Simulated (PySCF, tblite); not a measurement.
# C₆H₁₁N₃OSi: geometry, infrared bands and NMR shifts

Wanted: the infrared bands and NMR shifts of C₆H₁₁N₃OSi (`CC(=O)c1cnn([SiH](C)C)n1`), by calculation.

Computed with tblite 0.8.0 and PySCF 2.14.0, with density-fitted response routines of our own, on a single molecule in the gas phase. Atoms are numbered from 0 throughout.

### 1 The molecule as given

22 atoms, charge 0, multiplicity 1; geometry from: force field or distance geometry start.

Bonds of the start (Å): C0–C1 1.50, C1–O2 1.25, C1–C3 1.45, C3–C4 1.42, C4–N5 1.34, N5–N6 1.35, N6–Si7 1.78, Si7–C8 1.87, Si7–C9 1.86, N6–N10 1.35, N10–C3 1.34, C0–H11 1.08, C0–H12 1.09, C0–H13 1.10, C4–H14 1.07, Si7–H15 1.48, C8–H16 1.10, C8–H17 1.09, C8–H18 1.10, C9–H19 1.10, C9–H20 1.09, C9–H21 1.09.

### 2 Geometry optimisation with GFN2-xTB

What the job is given:

```
{"job": {"kind": "relax", "xc": "GFN2-xTB", "basis": "xTB"}, "charge": 0, "multiplicity": 1}
C      3.794300     0.018300    -0.743700
C      3.194700    -0.271600     0.604700
O      3.938000    -0.544700     1.574400
C      1.748000    -0.232600     0.749000
C      0.997700    -0.485500     1.932000
N     -0.312700    -0.360800     1.670900
N     -0.305300    -0.041600     0.354600
Si    -1.824400     0.247000    -0.525200
C     -2.880500    -1.294400    -0.499200
C     -2.745100     1.684800     0.218100
N      0.898700     0.040900    -0.251400
H      4.872900    -0.047200    -0.690300
H      3.423000    -0.708500    -1.463000
H      3.516900     1.032100    -1.057500
H      1.342000    -0.730200     2.919600
H     -1.548200     0.572200    -1.945800
H     -3.813400    -1.131800    -1.053600
H     -2.360300    -2.141800    -0.954000
H     -3.149900    -1.565000     0.530900
H     -2.124200     2.594300     0.186300
H     -3.003900     1.498300     1.263100
H     -3.668800     1.887200    -0.331300
```

Launch:

```
> OMP_NUM_THREADS=1 python probes_run.py task.json out
```

One launch serves the whole session: the jobs run in the order shown.

The log of the run:

```text
step      E/eV     max force
  0    -897.87258    3.117
  1    -898.04995    3.084
  2    -898.11635    0.712
  3    -898.13003    0.385
  4    -898.13958    0.364
  5    -898.15502    0.520
  6    -898.16787    0.418
  7    -898.17778    0.370
  8    -898.18423    0.180
  9    -898.18847    0.187
 10    -898.19192    0.226
 11    -898.19567    0.265
 12    -898.19834    0.169
 13    -898.19987    0.073
 14    -898.20097    0.078
 15    -898.20217    0.139
 16    -898.20348    0.146
 17    -898.20478    0.098
 18    -898.20607    0.073
 19    -898.20738    0.074
 20    -898.20858    0.092
 21    -898.20958    0.067
 22    -898.21046    0.072
 23    -898.21139    0.070
 24    -898.21239    0.075
 25    -898.21327    0.066
 26    -898.21394    0.073
 27    -898.21445    0.061
 28    -898.21487    0.043
 29    -898.21523    0.047
 30    -898.21552    0.040
 31    -898.21577    0.035
 32    -898.21599    0.035
 33    -898.21626    0.038
 34    -898.21663    0.051
 35    -898.21710    0.065
 36    -898.21752    0.051
 37    -898.21773    0.027
 38    -898.21781    0.020
 39    -898.21785    0.019
 40    -898.21791    0.022
 41    -898.21797    0.019
 42    -898.21802    0.013
 43    -898.21806    0.015
 44    -898.21811    0.019
 45    -898.21818    0.024
 46    -898.21826    0.025
 47    -898.21835    0.020
 48    -898.21843    0.022
 49    -898.21850    0.024
 50    -898.21857    0.020
 51    -898.21863    0.016
 52    -898.21867    0.013
 53    -898.21869    0.009
 54    -898.21871    0.011
 55    -898.21872    0.006
```

Step by step: (not every step is listed)

```csv
step,energy from step 0 (eV),largest force (eV/Å)
0,0.0000,3.1173
1,-0.1774,3.0841
2,-0.2438,0.7120
3,-0.2575,0.3848
4,-0.2670,0.3643
5,-0.2824,0.5204
6,-0.2953,0.4180
7,-0.3052,0.3703
8,-0.3116,0.1800
12,-0.3258,0.1693
16,-0.3309,0.1460
20,-0.3360,0.0924
24,-0.3398,0.0754
28,-0.3423,0.0429
32,-0.3434,0.0352
36,-0.3449,0.0509
40,-0.3453,0.0217
44,-0.3455,0.0193
48,-0.3459,0.0220
50,-0.3460,0.0203
51,-0.3460,0.0163
52,-0.3461,0.0130
53,-0.3461,0.0095
54,-0.3461,0.0108
55,-0.3461,0.0062
```

Distances of close pairs at the start and the end, largest changes first:

```csv
bond,before (Å),after (Å),change (Å)
C1–O2,1.252,1.211,-0.041
N6–N10,1.350,1.309,-0.041
Si7–C9,1.862,1.896,+0.034
N5–N6,1.354,1.325,-0.030
Si7–C8,1.869,1.896,+0.027
C4–N5,1.342,1.315,-0.027
Si7–H15,1.483,1.463,-0.020
C9–H19,1.102,1.087,-0.015
```

The end geometry stands in the next job.

### 3 Harmonic vibrations with GFN2-xTB

What the job is given:

```
{"job": {"kind": "ir", "xc": "GFN2-xTB", "basis": "xTB"}, "charge": 0, "multiplicity": 1}
C      3.692020     0.022913    -0.735970
C      3.178667    -0.282206     0.644856
O      3.895025    -0.541615     1.585560
C      1.717929    -0.241656     0.774409
C      0.924111    -0.475654     1.919889
N     -0.336530    -0.330566     1.574892
N     -0.318085    -0.024235     0.286048
Si    -1.820217     0.267031    -0.626595
C     -2.823940    -1.336131    -0.499877
C     -2.675599     1.723581     0.234089
N      0.885033     0.038840    -0.226555
H      4.777246    -0.028149    -0.752446
H      3.270369    -0.689500    -1.441009
H      3.357077     1.013956    -1.032988
H      1.230023    -0.727681     2.913099
H     -1.317652     0.564022    -1.968194
H     -3.781990    -1.244775    -1.001681
H     -2.294749    -2.172735    -0.947895
H     -3.014615    -1.587377     0.540663
H     -2.061838     2.619683     0.203190
H     -2.866493     1.492928     1.279338
H     -3.626204     1.958710    -0.233968
```

The log of the run:

```text
mode    cm-1     km/mol
  1       7.8      0.44
  2      30.3      5.14
  3      66.8      0.49
  4      77.2      0.49
  5      89.9      0.20
  6     109.8      0.02
  7     122.0      0.08
  8     143.7      2.64
  9     158.5      0.29
 10     179.8      0.56
 11     235.3     16.30
 12     245.2     18.62
 13     347.3      7.26
 14     418.9     40.15
 15     536.7      8.10
 16     540.6      1.95
 17     599.0     98.25
 18     640.7     39.49
 19     651.1     54.81
 20     672.3      1.90
 21     689.1      0.00
 22     709.8     57.44
 23     767.8      3.94
 24     796.4      0.89
 25     836.6    207.55
 26     836.9    125.63
 27     843.9      0.99
 28     857.0    283.21
 29     974.2     35.59
 30     987.2     14.61
 31     988.7     20.48
 32    1018.6     14.69
 33    1083.3      3.22
 34    1167.1    224.33
 35    1217.3     17.96
 36    1264.3    196.50
 37    1362.5     27.26
 38    1364.8     26.96
 39    1366.5     39.28
 40    1369.3      4.11
 41    1432.7     32.21
 42    1443.7      9.45
 43    1444.6     22.89
 44    1463.8      0.48
 45    1468.3      3.92
 46    1470.3      0.16
 47    1475.1      2.03
 48    1492.1    131.12
 49    1738.7    378.49
 50    2271.7    247.38
 51    3029.6      8.67
 52    3032.2      7.05
 53    3033.2     18.11
 54    3036.3     19.60
 55    3039.9     10.85
 56    3041.0      1.94
 57    3051.7      0.20
 58    3054.3     42.51
 59    3057.5     18.82
 60    3201.6      6.50
```

Which atoms move in the most intense modes:

```csv
cm⁻¹,km/mol,atoms
837,207.6,"H19 27 %, Si7 25 %, C9 13 %, H17 10 %"
837,125.6,"H18 23 %, H17 22 %, H20 17 %, C8 11 %"
857,283.2,"H16 21 %, H21 21 %, Si7 11 %"
1167,224.3,"C1 35 %, N6 20 %, C4 14 %, H11 11 %"
1264,196.5,"N6 57 %, N10 36 %"
1492,131.1,"C3 42 %, C4 25 %, N10 15 %, N5 13 %"
1739,378.5,"C1 62 %, O2 36 %"
2272,247.4,H15 97 %
```

### 4 NMR shieldings: PBE0/pcSseg-1

Same as in step 3 but for these lines:

```diff
@@ -1,2 +1,2 @@
-{"job": {"kind": "ir", "xc": "GFN2-xTB", "basis": "xTB"}, "charge": 0, "multiplicity": 1}
+{"job": {"kind": "nmr", "xc": "PBE0", "basis": "pcSseg-1"}, "charge": 0, "multiplicity": 1}
 C      3.692020     0.022913    -0.735970
```

With the program's defaults for keys left out, this is: GIAO PBE0/pcSseg-1 NMR shielding, non-relativistic, gas phase.

The log of the run:

```text
coarse grid: 19232 points
cycle   1  E = -763.2681068675  dE =  1.811e+00  |g| = 9.290e-01  |ddm| = 4.414e+00
cycle   2  E = -762.7774760162  dE =  4.906e-01  |g| = 1.802e+00  |ddm| = 3.341e+00
cycle   3  E = -763.4371355870  dE = -6.597e-01  |g| = 2.566e-01  |ddm| = 2.694e+00
cycle   4  E = -763.4503302015  dE = -1.319e-02  |g| = 9.408e-02  |ddm| = 2.951e-01
cycle   5  E = -763.4517803884  dE = -1.450e-03  |g| = 4.787e-02  |ddm| = 9.749e-02
cycle   6  E = -763.4522394983  dE = -4.591e-04  |g| = 1.042e-02  |ddm| = 4.106e-02
cycle   7  E = -763.4522613747  dE = -2.188e-05  |g| = 3.663e-03  |ddm| = 1.066e-02
cycle   8  E = -763.4522640928  dE = -2.718e-06  |g| = 1.085e-03  |ddm| = 3.575e-03
final grid: 182456 points
cycle   9  E = -763.5223807818  dE = -3.267e-05  |g| = 1.386e-02  |ddm| = 3.714e-02
cycle  10  E = -763.5222934120  dE =  8.737e-05  |g| = 2.548e-02  |ddm| = 3.450e-02
cycle  11  E = -763.5224185942  dE = -1.252e-04  |g| = 3.395e-03  |ddm| = 2.579e-02
cycle  12  E = -763.5224209933  dE = -2.399e-06  |g| = 4.345e-04  |ddm| = 3.131e-03
cycle  13  E = -763.5224210185  dE = -2.522e-08  |g| = 2.893e-04  |ddm| = 6.210e-04
cycle  14  E = -763.5224210362  dE = -1.764e-08  |g| = 5.934e-05  |ddm| = 2.573e-04
cycle  15  E = -763.5224210369  dE = -7.435e-10  |g| = 1.555e-05  |ddm| = 6.393e-05
converged SCF energy = -763.5224210369

GIAO shielding tensors (ppm)
atom      isotropic    diamagn.    paramagn.     s11        s22        s33       span
  0 C      156.171     250.851     -94.679    139.713    140.434    188.366     48.653
  1 C      -10.047     246.538    -256.585   -106.045    -25.041    100.946    206.991
  2 O     -314.544     395.606    -710.149   -899.857   -395.829    352.055   1251.913
  3 C       33.236     263.171    -229.936    -30.064     21.061    108.710    138.774
  4 C       43.459     254.735    -211.275    -43.858     37.340    136.896    180.753
  5 N     -106.942     328.460    -435.402   -344.088   -158.914    182.175    526.263
  6 N      -20.458     334.067    -354.525   -118.636    -40.555     97.817    216.454
  7 Si     344.729     883.856    -539.127    324.570    348.929    360.688     36.119
  8 C      187.728     255.185     -67.457    180.282    189.120    193.781     13.499
  9 C      187.750     255.106     -67.357    180.293    189.139    193.818     13.525
 10 N     -119.736     330.698    -450.434   -385.500   -147.939    174.231    559.732
 11 H       29.567      26.122       3.445     25.888     27.908     34.906      9.018
 12 H       28.686      30.516      -1.829     24.778     29.568     31.713      6.935
 13 H       28.690      30.440      -1.750     24.788     29.555     31.727      6.939
 14 H       23.296      33.489     -10.193     20.466     23.643     25.779      5.313
 15 H       26.067      31.860      -5.793     22.130     24.788     31.282      9.151
 16 H       31.518      28.262       3.256     27.358     28.134     39.063     11.705
 17 H       31.245      32.536      -1.291     26.670     28.836     38.230     11.560
 18 H       30.721      31.745      -1.024     25.854     29.055     37.254     11.400
 19 H       31.245      32.418      -1.173     26.673     28.833     38.230     11.557
 20 H       30.718      31.689      -0.971     25.851     29.047     37.256     11.404
 21 H       31.517      28.209       3.308     27.356     28.129     39.066     11.710
```

It took 3.1 min on 1 thread, shared host.

The references, computed at this level on geometries of the same kind, shield at (ppm): ¹H TMS 31.72, ¹³C TMS 186.9, ²⁹Si TMS 349.2, ¹⁵N NH3 267.7, ¹⁷O H2O 336.1. Their shielding less the atom's gives the shift. The references are single molecules in the gas phase, so shifts against H2O, NH3 or PH3 are not on the usual liquid scales. Atoms listed in one row are averaged.

```csv
atoms,environment,σ (ppm),δ (ppm),δ scaled to CDCl3
C1,ketone carbonyl carbon,-10.0,197.0,190.3
C3,substituted aromatic carbon next to a ring nitrogen,33.2,153.7,148.1
C4,aromatic CH next to a ring nitrogen,43.5,143.5,138.1
C0,methyl carbon α to a carbonyl,156.2,30.8,28.1
"C8, C9",methyl carbon bonded to Si,187.7,-0.8,-2.7
H14,hydrogen on an aromatic CH next to a ring nitrogen,23.30,8.42,8.04
H15,"hydrogen on a silicon bonded to 2 C, N",26.07,5.65,–
"H11, H12, H13",hydrogen on a methyl carbon α to a carbonyl,28.98,2.74,2.68
"H16, H17, H18, H19, H20, H21",hydrogen on a methyl carbon bonded to Si,31.16,0.56,0.63
O2,ketone oxygen,-314.5,650.6,–
N10,pyridine-type nitrogen of an azole,-119.7,387.5,–
N5,pyridine-type nitrogen of an azole,-106.9,374.7,–
N6,pyrrole-type ring nitrogen,-20.5,288.2,–
Si7,"silicon bonded to 2 C, N, H",344.7,4.4,–
```

The scaled column applies a straight-line fit of computed shieldings to shifts measured in CDCl3 (root-mean-square error 0.16 ppm for H, 1.9 ppm for C).

Charges from the same density, by scheme (e):

```csv
atoms,Mulliken,IAO,Hirshfeld,ESP fit
C0,-0.24,-0.48,-0.13,-0.58
C1,0.23,0.38,0.16,0.69
O2,-0.36,-0.42,-0.24,-0.54
C3,-0.01,-0.02,0.00,0.07
C4,0.14,-0.07,-0.01,0.01
N5,-0.22,-0.23,-0.12,-0.52
N6,-0.33,-0.11,0.01,0.67
Si7,0.94,1.05,0.44,0.65
"C8, C9",-0.63,-0.73,-0.21,-0.63
N10,-0.24,-0.22,-0.11,-0.65
```

Mayer bond orders: C0–C1 1.03, C1–O2 2.01, C1–C3 0.91, C3–C4 1.27, C4–N5 1.55, N5–N6 1.20, N6–Si7 0.66, Si7–C8 0.99, Si7–C9 0.98, N6–N10 1.25, N10–C3 1.43.

Ring of atoms C3, C4, N5, N6, N10: NICS(0) -12.4, NICS(1) -13.4, NICS(1)zz -32.5 ppm.

### 5 Outcome

```
                                 quantity                                value
strongest single infrared mode (GFN2-xTB)                1739 cm⁻¹, 378 km/mol
             zero-point energy (GFN2-xTB)                       103.9 kcal/mol
   ¹³C shifts against TMS (PBE0/pcSseg-1)  197.0, 153.7, 143.5, 30.8, -0.8 ppm
    ¹H shifts against TMS (PBE0/pcSseg-1)           8.42, 5.65, 2.74, 0.56 ppm
   ¹⁷O shifts against H2O (PBE0/pcSseg-1)                            650.6 ppm
   ¹⁵N shifts against NH3 (PBE0/pcSseg-1)              387.5, 374.7, 288.2 ppm
  ²⁹Si shifts against TMS (PBE0/pcSseg-1)                              4.4 ppm
```

**Reading.** Relaxing lowered the energy by 0.346 eV in 55 steps; the bonded pair that moved most is C1–O2 (with another pair as far), from 1.252 to 1.211 Å. No mode is imaginary among the 60: a minimum at this level. The strongest single mode, at 1739 cm⁻¹, moves mainly C1 and O2. GFN2-xTB is a fitted tight-binding method: band positions and strengths are rough. Its intensities can rank the bands wrongly. C1 (ketone carbonyl carbon) lies farthest downfield among carbon, at 197.0 ppm; low-lying n→π* states of the double bond to the heteroatom give a large paramagnetic term (-257 ppm). At PBE0/pcSseg-1: The widest tensor belongs to O2: span 1252 ppm, with a paramagnetic part of -710 ppm. NICS(1)zz of -32 ppm above the planar ring from C3 marks a diatropic (aromatic) ring current.
